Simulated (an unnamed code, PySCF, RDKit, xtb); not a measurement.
# C4H5BrCl2: which of the isomers drawn lies lowest?, part 2 of 2

Which of a sample of isomers of C4H5BrCl2 is the most stable in the gas at 298.15 K, and what are its properties? The sample is small against all isomers, and the most stable one of this formula need not be in it.

xtb, the unnamed code and PySCF; isolated molecules. The steps go on from the part before.

## 10. c468a at MP2/def2-TZVPP

input.yaml reads:

```yaml
crystal:
  periodic: [false, false, false]
  atoms:
    - symbol: C
      position_ang: [-1.013734, 0.937490, 2.792312]
    - symbol: C
      position_ang: [-0.573038, 1.030627, 1.373555]
    - symbol: C
      position_ang: [0.599304, 1.508719, 0.904457]
    - symbol: C
      position_ang: [1.033728, 1.606880, -0.513868]
    - symbol: Br
      position_ang: [-1.878265, 0.392045, 0.134246]
    - symbol: Cl
      position_ang: [1.777127, 2.144746, 2.033645]
    - symbol: Cl
      position_ang: [0.971464, 3.317597, -1.105461]
    - symbol: H
      position_ang: [-1.280924, -0.100911, 3.045359]
    - symbol: H
      position_ang: [-0.221074, 1.282736, 3.468012]
    - symbol: H
      position_ang: [-1.914769, 1.551920, 2.952692]
    - symbol: H
      position_ang: [2.076171, 1.278153, -0.623133]
    - symbol: H
      position_ang: [0.381725, 1.014835, -1.166307]
basis:
  gaussian: {orbitals: def2-TZVPP}
correlation: {method: mp2, frozen_orbitals: {C: 1, H: 0, Cl: 5, Br: 9}}
```

Command:

```
$ dft run input.yaml --threads 4 --pin off --max-ram 7830MiB --events-out events.jsonl --progress --plain --runs-dir runs
```

Standard output:

```text
Warning: RAYON_NUM_THREADS=4 ignored (pool sized by the plan → 4); use --threads N
Functional definition: HF
  name "HF"
  exchange = exact_x
  correlation = 0
1984 factors; integrals over basis functions are off by at most 1.2e-3 eV
mean field evaluation 1: about -99205.5246 eV, gradient 2.8e1 eV
mean field evaluation 2: about -99205.9388 eV, gradient 2.9e1 eV
mean field evaluation 4: about -99208.6138 eV, gradient 3.7e0 eV
mean field evaluation 8: about -99208.6635 eV, gradient 3.8e-1 eV
mean field -99208.66420854 eV, -3645.8511636158 hartree, gradient 6.3e-6 eV, S^2 0.000000; 0 other end points of the search recorded, 0 dependent functions left out; unrestricted orbitals would lower it
mean field evaluation 16: about -99208.5845 eV, gradient 4.3e0 eV
23 core orbitals not correlated: weight in the atoms' cores, before any rotation towards them, 1.000 or more for the frozen orbitals, at most 0.000 for the correlated occupied ones
reference -99208.66420854 eV, -3645.8511636158 hartree; 26, 26 occupied and 277, 277 virtual orbitals, 1984 factors
second order -36.04132672 eV of doubles, -0.00000000 eV of singles
Total energy: -99244.70553526 eV, -3647.1756579431 hartree
```

It took 12 s on 4 threads of Arm Neoverse V2, shared host; peak memory 1.2 GiB.

## 11. c650a at CCSD(T)/def2-SVP

input.yaml reads:

```yaml
crystal:
  periodic: [false, false, false]
  atoms:
    - symbol: C
      position_ang: [-0.878658, 1.007977, 2.358854]
    - symbol: C
      position_ang: [-0.122156, 1.245167, 1.269588]
    - symbol: C
      position_ang: [1.306966, 0.807386, 1.279935]
    - symbol: C
      position_ang: [-0.622012, 1.939283, 0.055232]
    - symbol: Br
      position_ang: [0.126471, 3.770125, -0.062247]
    - symbol: Cl
      position_ang: [-2.523264, 1.500118, 2.531472]
    - symbol: Cl
      position_ang: [1.620261, -0.447373, 0.003531]
    - symbol: H
      position_ang: [-0.494684, 0.477368, 3.234771]
    - symbol: H
      position_ang: [1.597355, 0.366397, 2.242250]
    - symbol: H
      position_ang: [1.974598, 1.650059, 1.045230]
    - symbol: H
      position_ang: [-0.284651, 1.433144, -0.858702]
    - symbol: H
      position_ang: [-1.710513, 2.059379, 0.055840]
basis:
  gaussian:
    orbitals: def2-SVP
magnetization:
  spin_polarized: false
correlation:
  method: ccsd_t
  frozen_orbitals: {C: 1, H: 0, Cl: 5, Br: 9}
```

Command:

```
$ dft run input.yaml --threads 4 --pin off --max-ram 7830MiB --events-out events.jsonl --progress --plain --runs-dir runs
```

Standard output, cut to the lines that bear on the results:

```text
Warning: RAYON_NUM_THREADS=4 ignored (pool sized by the plan → 4); use --threads N
[... 2 set-up lines as earlier in the session ...]
[...]
1470 factors; integrals over basis functions are off by at most 1.2e-3 eV
[...]
mean field -99186.90845574 eV, -3645.0516544472 hartree, gradient 6.3e-6 eV, S^2 0.000000; 0 other end points of the search recorded, 0 dependent functions left out; unrestricted orbitals would lower it
23 core orbitals not correlated: weight in the atoms' cores, before any rotation towards them, 1.000 or more for the frozen orbitals, at most 0.000 for the correlated occupied ones
reference -99186.90845574 eV, -3645.0516544472 hartree; 26, 26 occupied and 100, 100 virtual orbitals, 1470 factors
second order -28.43129854 eV of doubles, -0.00000000 eV of singles
cycle   1  -29.15830590 eV  change   -7.3e-1 eV  update   1.1e-1
[...]
cycle   8  -29.99534460 eV  change    3.3e-6 eV  update   4.6e-5
perturbative correction -0.95022295 eV, -0.0349200493 hartree
Total energy: -99217.85402329 eV, -3646.1888830789 hartree
```

It took 38 s on 4 threads of Arm Neoverse V2, shared host; peak memory 1.2 GiB.

For c468a, c650a, c816a, c641b the log finds that unrestricted Hartree-Fock orbitals lie lower, a sign to watch the closed-shell reference there.

## 12. Free energies and the winner

Energies in kcal/mol from c650a; G adds the thermal terms to the CCSD(T)/def2-SVP + MP2/def2-TZVPP - MP2/def2-SVP energy. The columns left of the relaxed level are at the tight-binding geometries.

```csv
label,SMILES,spin,GFN2-xTB,HF/STO-3G,r2SCAN-D4/def2-SVP,"r2SCAN-D4/def2-SVP, relaxed",HF/def2-SVP,MP2/def2-SVP,CCSD(T)/def2-SVP + MP2/def2-TZVPP - MP2/def2-SVP,G,share at equilibrium,T1
c650a,Cl/C=C(/CCl)CBr,singlet,0.0,0.0,0.0,0.0,0.0,0.0,0.0,0.0,51.2 %,0.009
c468a,C/C(Br)=C(\Cl)CCl,singlet,-2.9,-3.9,-0.3,0.0,3.4,-0.5,0.5,0.1,44.2 %,0.009
c816a,C/C(Br)=C(/Cl)CCl,singlet,-1.4,-1.5,2.0,1.7,5.6,1.2,2.1,1.5,4.3 %,0.009
c641b,C/C=C(\Cl)[C@H](Cl)Br,singlet,2.5,3.4,2.5,2.6,6.2,2.3,3.7,3.1,0.3 %,0.009
c109a,Cl[C@@H]1C[C@]1(Cl)CBr,singlet,0.1,-0.4,6.9,7.2,9.9,5.0,10.4,11.4,< 0.1 %,0.008
```

Lowest found: c650a, `Cl/C=C(/CCl)CBr`, a singlet. Bond lengths: C1–C2 1.347 Å, C2–C3 1.495 Å, C2–C4 1.485 Å, C4–Br5 1.981 Å, C1–Cl6 1.725 Å, C3–Cl7 1.817 Å, C1–H8 1.094 Å, C3–H9 1.098 Å, C3–H10 1.100 Å, C4–H11 1.098 Å, C4–H12 1.095 Å. Some angles: C1–C2–C3 118.7°, C1–C2–C4 123.7°, C3–C2–C4 117.7°, C2–C1–Cl6 124.5°, C2–C3–Cl7 111.2°, C2–C4–Br5 110.7°, C2–C1–H8 122.4°, Cl6–C1–H8 113.1°, C2–C3–H9 112.1°, C2–C3–H10 110.8°.

```xyz
12

C    -0.8787    1.0080    2.3589
C    -0.1222    1.2452    1.2696
C     1.3070    0.8074    1.2799
C    -0.6220    1.9393    0.0552
Br    0.1265    3.7701   -0.0622
Cl   -2.5233    1.5001    2.5315
Cl    1.6203   -0.4474    0.0035
H    -0.4947    0.4774    3.2348
H     1.5974    0.3664    2.2422
H     1.9746    1.6501    1.0452
H    -0.2847    1.4331   -0.8587
H    -1.7105    2.0594    0.0558
```

## 13. Density, orbitals and dipole (PBE0/def2-SVPD)

input.yaml reads:

```yaml
crystal:
  periodic: [false, false, false]
  atoms:
    - {symbol: C, position_ang: [-0.878658, 1.007977, 2.358854]}
    - {symbol: C, position_ang: [-0.122156, 1.245167, 1.269588]}
    - {symbol: C, position_ang: [1.306966, 0.807386, 1.279935]}
    - {symbol: C, position_ang: [-0.622012, 1.939283, 0.055232]}
    - {symbol: Br, position_ang: [0.126471, 3.770125, -0.062247]}
    - {symbol: Cl, position_ang: [-2.523264, 1.500118, 2.531472]}
    - {symbol: Cl, position_ang: [1.620261, -0.447373, 0.003531]}
    - {symbol: H, position_ang: [-0.494684, 0.477368, 3.234771]}
    - {symbol: H, position_ang: [1.597355, 0.366397, 2.242250]}
    - {symbol: H, position_ang: [1.974598, 1.650059, 1.045230]}
    - {symbol: H, position_ang: [-0.284651, 1.433144, -0.858702]}
    - {symbol: H, position_ang: [-1.710513, 2.059379, 0.055840]}
basis:
  gaussian:
    orbitals: def2-SVPD
output: {forces: true, orbitals: {seedname: orbitals}}
total_charge: 0
hamiltonian:
  xc: pbe0
```

Command:

```
$ dft run input.yaml --threads 4 --pin off --max-ram 7830MiB --events-out events.jsonl --progress --plain --runs-dir runs
```

Standard output, cut to the lines that bear on the results:

```text
Warning: RAYON_NUM_THREADS=4 ignored (pool sized by the plan → 4); use --threads N
Functional definition: PBE0
  name "PBE0"
[...]
2087 factors; integrals over basis functions are off by at most 1.0e-3 eV
[...]
mean field -99280.78431056 eV, -3648.5015284805 hartree, gradient 5.2e-5 eV, S^2 0.000000; 0 other end points of the search recorded, 0 dependent functions left out
[...]
reference -99280.78435954 eV, -3648.5015302806 hartree; 49, 49 occupied and 166, 166 virtual orbitals, 2087 factors
Total energy: -99280.78435954 eV, -3648.5015302806 hartree
Atom 0 at    -0.878658     1.007977     2.358854 Å, force     0.190278     0.045296    -0.254072 eV/Å
Atom 1 at    -0.122156     1.245167     1.269588 Å, force    -0.164485    -0.048744     0.294636 eV/Å
Atom 2 at     1.306966     0.807386     1.279935 Å, force    -0.014049    -0.073064    -0.057492 eV/Å
Atom 3 at    -0.622012     1.939283     0.055232 Å, force     0.043094     0.145555    -0.017730 eV/Å
Atom 4 at     0.126471     3.770125    -0.062247 Å, force    -0.094443    -0.218440     0.009241 eV/Å
Atom 5 at    -2.523264     1.500118     2.531472 Å, force     0.089989    -0.034803     0.001512 eV/Å
Atom 6 at     1.620261    -0.447373     0.003531 Å, force    -0.017722     0.150019     0.188171 eV/Å
Atom 7 at    -0.494684     0.477368     3.234771 Å, force    -0.040140     0.054324    -0.103663 eV/Å
Atom 8 at     1.597355     0.366397     2.242250 Å, force    -0.013353     0.007589    -0.098849 eV/Å
Atom 9 at     1.974598     1.650059     1.045230 Å, force    -0.032732    -0.079214    -0.005257 eV/Å
Atom 10 at    -0.284651     1.433144    -0.858702 Å, force    -0.031830     0.051963     0.043600 eV/Å
Atom 11 at    -1.710513     2.059379     0.055840 Å, force     0.085394    -0.000481    -0.000096 eV/Å
Dipole moment:     0.000188    -0.133438     0.286055 e Å
```

Run time: 6.9 s. Hardware: 4 threads of Arm Neoverse V2, shared host; peak memory 0.86 GiB.

## 14. Electronic excitations (TD-PBE0/def2-SVPD)

An in-house driver calls PySCF's response routines at TD-PBE0/def2-SVPD; it has no typed input.

Standard output:

```text
coarse grid: 53048 points
cycle   1  E = -3648.4785724050  dE = -4.027e-01  |g| = 2.770e-01  |ddm| = 6.368e+00
cycle   2  E = -3648.4721568210  dE =  6.416e-03  |g| = 3.247e-01  |ddm| = 1.854e+00
cycle   3  E = -3648.5005187825  dE = -2.836e-02  |g| = 6.648e-02  |ddm| = 9.296e-01
cycle   4  E = -3648.5014804837  dE = -9.617e-04  |g| = 2.119e-02  |ddm| = 1.759e-01
cycle   5  E = -3648.5015678354  dE = -8.735e-05  |g| = 1.050e-02  |ddm| = 7.863e-02
cycle   6  E = -3648.5015947601  dE = -2.692e-05  |g| = 2.711e-03  |ddm| = 2.282e-02
cycle   7  E = -3648.5015965935  dE = -1.833e-06  |g| = 6.889e-04  |ddm| = 6.891e-03
final grid: 108264 points
cycle   8  E = -3648.5015749100  dE =  9.419e-08  |g| = 1.024e-03  |ddm| = 1.105e-02
cycle   9  E = -3648.5015744713  dE =  4.387e-07  |g| = 1.634e-03  |ddm| = 5.555e-03
cycle  10  E = -3648.5015751817  dE = -7.104e-07  |g| = 1.820e-04  |ddm| = 3.417e-03
cycle  11  E = -3648.5015751902  dE = -8.423e-09  |g| = 1.944e-05  |ddm| = 4.042e-04
cycle  12  E = -3648.5015751903  dE = -1.282e-10  |g| = 6.805e-06  |ddm| = 5.918e-05
converged SCF energy = -3648.5015751903

Static polarisability (au): isotropic 102.734, principal 79.207 104.785 124.209

Singlet excitations
state   eV       nm        f      main configurations
  1   5.2223    237.4   0.01030   H-1->L 0.80
  2   5.2756    235.0   0.04110   H-2->L 0.51, H->L 0.29, H-1->L 0.15
  3   5.6718    218.6   0.25886   H->L 0.55, H-2->L 0.38
  4   6.0865    203.7   0.00152   H-3->L 0.89
  5   6.1981    200.0   0.01676   H-4->L 0.83
  6   6.3330    195.8   0.09701   H->L+1 0.81
  7   6.5007    190.7   0.00125   H-5->L 0.87
  8   6.5839    188.3   0.00081   H-1->L+1 0.86

Triplet excitations (Tamm-Dancoff, eV): 3.6154 4.7432 4.8589
```

The roots found:

| excited state | energy (eV) | strength |
| --- | --- | --- |
| 1 | 5.222 | 0.0103 |
| 2 | 5.276 | 0.0411 |
| 3 | 5.672 | 0.2589 |
| 4 | 6.087 | 0.0015 |
| 5 | 6.198 | 0.0168 |
| 6 | 6.333 | 0.0970 |
| 7 | 6.501 | 0.0013 |
| 8 | 6.584 | 0.0008 |

## 15. NMR shieldings (GIAO PBE0/pcSseg-1)

An in-house driver calls PySCF's response routines at GIAO PBE0/pcSseg-1; it has no typed input.

Standard output:

```text
coarse grid: 53048 points
cycle   1  E = -3648.8209895651  dE = -4.865e-01  |g| = 7.204e-01  |ddm| = 3.329e+00
cycle   2  E = -3648.8210639055  dE = -7.434e-05  |g| = 4.428e-01  |ddm| = 8.025e-01
cycle   3  E = -3648.8435671225  dE = -2.250e-02  |g| = 1.913e-01  |ddm| = 6.052e-01
cycle   4  E = -3648.8525011860  dE = -8.934e-03  |g| = 4.799e-02  |ddm| = 2.251e-01
cycle   5  E = -3648.8529020520  dE = -4.009e-04  |g| = 1.325e-02  |ddm| = 4.864e-02
cycle   6  E = -3648.8529440168  dE = -4.196e-05  |g| = 3.835e-03  |ddm| = 1.461e-02
cycle   7  E = -3648.8529473057  dE = -3.289e-06  |g| = 1.022e-03  |ddm| = 4.812e-03
final grid: 108264 points
cycle   8  E = -3648.8529665696  dE =  2.377e-07  |g| = 1.485e-03  |ddm| = 3.249e-03
cycle   9  E = -3648.8529658287  dE =  7.409e-07  |g| = 2.276e-03  |ddm| = 4.271e-03
cycle  10  E = -3648.8529670917  dE = -1.263e-06  |g| = 2.246e-04  |ddm| = 2.568e-03
cycle  11  E = -3648.8529671040  dE = -1.230e-08  |g| = 3.401e-05  |ddm| = 2.161e-04
cycle  12  E = -3648.8529671043  dE = -2.801e-10  |g| = 9.405e-06  |ddm| = 3.631e-05
converged SCF energy = -3648.8529671043

GIAO shielding tensors (ppm)
atom      isotropic    diamagn.    paramagn.     s11        s22        s33       span
  0 C       46.506     248.925    -202.419    -41.044     70.124    110.438    151.483
  1 C       38.203     258.099    -219.896    -77.311     44.924    146.997    224.308
  2 C      132.339     245.240    -112.901    103.115    133.916    159.988     56.873
  3 C      146.247     239.826     -93.579    114.985    146.692    177.063     62.078
  4 Br    2220.005    3119.957    -899.952   1597.597   2013.307   3049.109   1451.512
  5 Cl     728.029    1145.353    -417.324    491.275    784.818    907.994    416.719
  6 Cl     815.035    1147.650    -332.616    604.916    756.721   1083.468    478.552
  7 H       24.908      28.832      -3.924     19.747     26.381     28.596      8.849
  8 H       27.502      29.691      -2.189     21.732     27.607     33.167     11.435
  9 H       26.598      27.661      -1.062     21.854     26.730     31.211      9.358
 10 H       27.002      26.504       0.497     21.834     25.384     33.787     11.954
 11 H       26.773      27.118      -0.345     21.077     25.410     33.833     12.755
```

Isotropic shieldings, averaged over atoms that the bond graph makes equivalent (absolute, not shifts; non-relativistic, which misses 10 ppm and more beside bromine and heavier atoms):

```csv
atoms,shielding (ppm)
C1,46.5
C2,38.2
C3,132.3
C4,146.2
Br5,2220.0
Cl6,728.0
Cl7,815.0
H8,24.91
"H9, H10",27.05
"H11, H12",26.89
```

## 16. The cation at the same geometry (PBE0/def2-SVPD)

Edit input.yaml of step 13 so:

```diff
@@ -16,7 +16,5 @@
 basis:
-  gaussian:
-    orbitals: def2-SVPD
-output: {forces: true, orbitals: {seedname: orbitals}}
-total_charge: 0
-hamiltonian:
-  xc: pbe0
+  gaussian: {orbitals: def2-SVPD}
+total_charge: 1
+magnetization: {spin_polarized: true, initial_magnetization: 1}
+hamiltonian: {xc: {name: PBE0}}
```

Command:

```
$ dft run input.yaml --threads 4 --pin off --max-ram 7830MiB --events-out events.jsonl --progress --plain --runs-dir runs
```

Standard output:

```text
Warning: RAYON_NUM_THREADS=4 ignored (pool sized by the plan → 4); use --threads N
[... 2 set-up lines as earlier in the session ...]
  parameter a = 0.25
  parameter kappa = 0.804
  parameter beta = 0.06672455060314922
  exchange = (1 - a)*pbe_x(kappa = kappa, mu = beta*pi^2/3) + a*exact_x
  correlation = pbe_c(beta = beta)
2045 factors; their error is unknown
mean field evaluation 1: about -99257.2191 eV, gradient 4.9e1 eV
mean field evaluation 2: about -99225.9391 eV, gradient 8.8e1 eV
mean field evaluation 4: about -99269.7107 eV, gradient 1.4e1 eV
mean field evaluation 8: about -99270.8921 eV, gradient 1.1e0 eV
mean field evaluation 16: about -99271.2165 eV, gradient 5.5e-2 eV
mean field evaluation 32: about -99271.2168 eV, gradient 6.7e-5 eV
mean field evaluation 64: about -99270.7554 eV, gradient 2.2e0 eV
mean field -99271.21684578 eV, -3648.1499306349 hartree, gradient 8.5e-6 eV, S^2 0.755560; 9 other end points of the search recorded, 0 dependent functions left out
reference -99271.21690238 eV, -3648.1499327150 hartree; 49, 48 occupied and 166, 167 virtual orbitals, 2045 factors
Total energy: -99271.21690238 eV, -3648.1499327150 hartree
```

It took 33 s on 4 threads of Arm Neoverse V2, shared host; peak memory 1.4 GiB.

Difference from the parent: 9.57 eV.

## 17. The anion at the same geometry (PBE0/def2-SVPD)

Edit input.yaml of step 16 so:

```diff
@@ -17,4 +17,5 @@
   gaussian: {orbitals: def2-SVPD}
-total_charge: 1
 magnetization: {spin_polarized: true, initial_magnetization: 1}
+scf: {lower_state_search: "off"}
+total_charge: -1
 hamiltonian: {xc: {name: PBE0}}
```

Command:

```
$ dft run input.yaml --threads 4 --pin off --max-ram 7830MiB --events-out events.jsonl --progress --plain --runs-dir runs
```

Standard output, cut to the lines that bear on the results:

```text
Warning: RAYON_NUM_THREADS=4 ignored (pool sized by the plan → 4); use --threads N
[... 2 set-up lines as earlier in the session ...]
[...]
2087 factors; integrals over basis functions are off by at most 1.0e-3 eV
[...]
mean field -99280.84960257 eV, -3648.5039279176 hartree, gradient 8.1e-6 eV, S^2 0.755927; 0 other end points of the search recorded, 0 dependent functions left out
reference -99280.84964430 eV, -3648.5039294512 hartree; 50, 49 occupied and 165, 166 virtual orbitals, 2087 factors
Total energy: -99280.84964430 eV, -3648.5039294512 hartree
Checks for a lower state left out: stability, starts, cluster_reference, orbital_swaps, neighbouring_geometries, increment
```

Run time: 6.9 s. Hardware: 4 threads of Arm Neoverse V2, shared host; peak memory 0.89 GiB.

Parent less the species with the added electron: 0.07 eV.

## 18. The triplet at the same geometry (PBE0/def2-SVPD)

Edit input.yaml of step 17 so:

```diff
@@ -16,6 +16,8 @@
 basis:
-  gaussian: {orbitals: def2-SVPD}
-magnetization: {spin_polarized: true, initial_magnetization: 1}
-scf: {lower_state_search: "off"}
-total_charge: -1
-hamiltonian: {xc: {name: PBE0}}
+  gaussian:
+    orbitals: def2-SVPD
+magnetization:
+  spin_polarized: true
+  initial_magnetization: 2
+hamiltonian:
+  xc: pbe0
```

Command:

```
$ dft run input.yaml --threads 4 --pin off --max-ram 7830MiB --events-out events.jsonl --progress --plain --runs-dir runs
```

Standard output, cut to the lines that bear on the results:

```text
Warning: RAYON_NUM_THREADS=4 ignored (pool sized by the plan → 4); use --threads N
[... 7 set-up lines as earlier in the session ...]
2045 factors; their error is unknown
mean field evaluation 1: about -99265.3804 eV, gradient 4.3e1 eV
mean field evaluation 2: about -99220.8826 eV, gradient 9.2e1 eV
mean field evaluation 4: about -99276.4270 eV, gradient 7.8e0 eV
mean field evaluation 8: about -99276.9022 eV, gradient 2.7e-1 eV
mean field evaluation 16: about -99277.1862 eV, gradient 1.9e-3 eV
mean field -99277.18618198 eV, -3648.3692996940 hartree, gradient 4.3e-5 eV, S^2 2.010374; 0 other end points of the search recorded, 0 dependent functions left out
reference -99277.18622982 eV, -3648.3693014521 hartree; 50, 48 occupied and 165, 167 virtual orbitals, 2045 factors
Total energy: -99277.18622982 eV, -3648.3693014521 hartree
```

It took 13 s on 4 threads of Arm Neoverse V2, shared host; peak memory 1.3 GiB.

It lies 3.60 eV above the singlet.

## 19. Summary of results

What follows sums up all 2 parts.

| quantity | value |
| --- | --- |
| lowest structure found | Cl/C=C(/CCl)CBr, singlet |
| next finalist | C/C(Br)=C(\Cl)CCl, singlet, 0.1 kcal/mol higher in G |
| share at equilibrium, among the finalists | 51.2 % |
| funnel | 31 starts, 31 minima at GFN2-xTB, 18 screening runs, 6 relaxed, 5 ranked |
| dipole moment (PBE0/def2-SVPD) | 1.52 D |
| HOMO energy (PBE0/def2-SVPD) | -7.78 eV |
| LUMO energy (PBE0/def2-SVPD) | -1.64 eV |
| HOMO–LUMO gap (PBE0/def2-SVPD) | 6.14 eV |
| lowest excitation (TD-PBE0/def2-SVPD) | 5.22 eV (f = 0.010) |
| strongest of the states computed, same level | 5.67 eV (f = 0.259) |
| lowest triplet excitation, same level, Tamm-Dancoff | 3.62 eV |
| vertical ionisation energy | 9.57 eV |
| vertical electron affinity | 0.07 eV |
| vertical triplet less singlet | +3.60 eV |

The lowest structure found is `Cl/C=C(/CCl)CBr`. Its margin of 0.1 kcal/mol is inside the likely error of CCSD(T)/def2-SVP + MP2/def2-TZVPP - MP2/def2-SVP with harmonic terms (about 1.5 kcal/mol), so the order of the first two is not settled. 15 minima inside the window were never screened. Lowest found is not proven lowest: the search is finite, and each finalist counts with one conformer. Only 14 drawn patterns were tried, so whole families of isomers are missing, and the result ranks this sample alone.
